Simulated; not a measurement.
# CH4AlClSe: atomisation energy, by script

Aim: an atomisation energy, for CH4AlClSe, run from a script.

Computed with an electronic-structure code, driven from Python. Level of theory: MP2/6-31G*.

## Step 1: Starting point

Bond lengths: Cl1–C2 1.726 Å, C2–Al3 1.992 Å, Al3–Se4 2.313 Å, C2–H5 1.098 Å, C2–H6 1.126 Å, Al3–H7 1.647 Å, Se4–H8 1.527 Å. Angles: Cl1–C2–Al3 108.4°, Cl1–C2–H5 109.3°, Cl1–C2–H6 110.7°, Al3–C2–H5 109.6°, Al3–C2–H6 109.9°, H5–C2–H6 109.0°, C2–Al3–Se4 122.6°, C2–Al3–H7 117.9°, Se4–Al3–H7 119.5°, Al3–Se4–H8 91.7°.

No structure file is read: the coordinates are typed or built in the script.

## Step 2: Script

Contents of tae.py:

```python
# -*- coding: utf-8 -*-
from collections import Counter

import dft as az


def energy(molecule, charge=0, unpaired=0):
    calc = molecule.calculation().basis(gaussian="6-31G*").correlation("mp2")
    if charge:
        calc = calc.charge(charge)
    if unpaired:
        calc = calc.spin("collinear", total=unpaired)
    report = calc.run(threads=1, backend="cpu").report
    if report["published_state_doubts"]:
        print("  doubts:", report["published_state_doubts"])
    return report["free_energy_ev"]


def main():
    geometry_ang = [
        ("Cl", (-1.4834, 1.3357, 0.849)),
        ("C", (0.1984, 1.1935, 0.4883)),
        ("Al", (0.4705, -0.4549, -0.5963)),
        ("Se", (-1.2745, -1.845, -1.208)),
        ("H", (0.7662, 1.1164, 1.4252)),
        ("H", (0.5592, 2.0923, -0.0851)),
        ("H", (2.0117, -0.8543, -1.019)),
        ("H", (-1.1559, -2.6408, 0.0901)),
    ]
    ch4alclse = az.Crystal.molecule()
    for symbol, xyz in geometry_ang:
        ch4alclse = ch4alclse.atom(symbol, xyz)

    unpaired = {"Cl": 1, "C": 2, "Al": 1, "Se": 2, "H": 1}
    counts = Counter(site.symbol for site in ch4alclse.cartesian_sites)
    atom_energy = {s: energy(az.Crystal.molecule().atom(s, (0, 0, 0)), 0, unpaired[s]) for s in counts}
    whole = energy(ch4alclse, 0, 0)
    for s, e in atom_energy.items():
        print(f"{s:2s} x{counts[s]}  {e:14.5f} eV")
    print(f"CH4AlClSe: {whole:.5f} eV")
    split = sum(counts[s] * e for s, e in atom_energy.items()) - whole
    print(f"atomisation energy (no zero-point term): {96.485332 * split:.1f} kJ/mol, {split / sum(counts.values()):.3f} eV an atom")


if __name__ == "__main__":
    main()
```

## Step 3: The input behind the calls

The engine receives this input (first run):

```yaml
crystal:
  periodic: [false, false, false]
  atoms:
    - { symbol: Cl, position_ang: [0.0, 0.0, 0.0] }
basis:
  gaussian:
    orbitals: "6-31G*"
magnetization:
  spin_polarized: true
  initial_magnetization: 1.0
correlation:
  method: mp2
```

## Step 4: Running it

Command:

```sh
> python tae.py
```

Output:

```text
Cl x1    -12505.05874 eV
C  x1     -1026.76650 eV
Al x1     -6582.06022 eV
Se x1    -65300.53956 eV
H  x4       -13.55761 eV
CH4AlClSe: -85490.43385 eV
atomisation energy (no zero-point term): 2101.3 kJ/mol, 2.722 eV an atom
```

It took 3.3 s on 1 thread of Arm Neoverse V1, shared host; peak memory 0.24 GiB.

## Step 5: Inputs of later runs

The engine's inputs for some of the other runs:

Run 2, against run 1:

```diff
@@ -4 +4 @@
-    - { symbol: Cl, position_ang: [0.0, 0.0, 0.0] }
+    - { symbol: C, position_ang: [0.0, 0.0, 0.0] }
@@ -10 +10 @@
-  initial_magnetization: 1.0
+  initial_magnetization: 2.0
```

Run 3, against run 1:

```diff
@@ -4 +4 @@
-    - { symbol: Cl, position_ang: [0.0, 0.0, 0.0] }
+    - { symbol: Al, position_ang: [0.0, 0.0, 0.0] }
```

Run 5, against run 1:

```diff
@@ -4 +4 @@
-    - { symbol: Cl, position_ang: [0.0, 0.0, 0.0] }
+    - { symbol: H, position_ang: [0.0, 0.0, 0.0] }
```

Lines on the test bed's own set-up are left out of the output.

A comment line of the script is reworded here; the code is as run.

## Step 6: Run by run

From the records of these 6 runs:

| run | system | unpaired or total moment | energy (eV) | <S²> | iterations in all | CPU time (s) |
| --- | --- | --- | --- | --- | --- | --- |
| 1 | Cl | 1 | -12505.0587 | 0.76 | 33 | 0.07 |
| 2 | C | 2 | -1026.7665 | 2.00 | 29 | 0.03 |
| 3 | Al | 1 | -6582.0602 | 0.76 | 41 | 0.08 |
| 4 | Se | 2 | -65300.5396 | 2.01 | 45 | 0.4 |
| 5 | H | 1 | -13.5576 | 0.75 | 10 | 0.01 |
| 6 | CH4AlClSe | not set | -85490.4339 | 0.00 | 11 | 2.3 |

Totals carry meaning only in balanced differences at one level of theory.

## Step 7: Results

| quantity | value |
| --- | --- |
| atomisation energy, no zero point | 2101.3 kJ/mol |
| runs compared | 6 |

In words: Zero-point motion and spin-orbit terms of the atoms are left out, and both would lower it. 2101.3 kJ/mol from the electronic energies, without the zero-point term. Notes:
- The geometry is a force-field or estimated start, not a minimum of this method, and the basis set is short of its limit. All parts are taken at fixed geometry, without zero-point energy.
- In double-zeta sets correlated atomisation energies come out some 10 to 15 % low.
- The spin-orbit lowering of heavy atoms is left out.
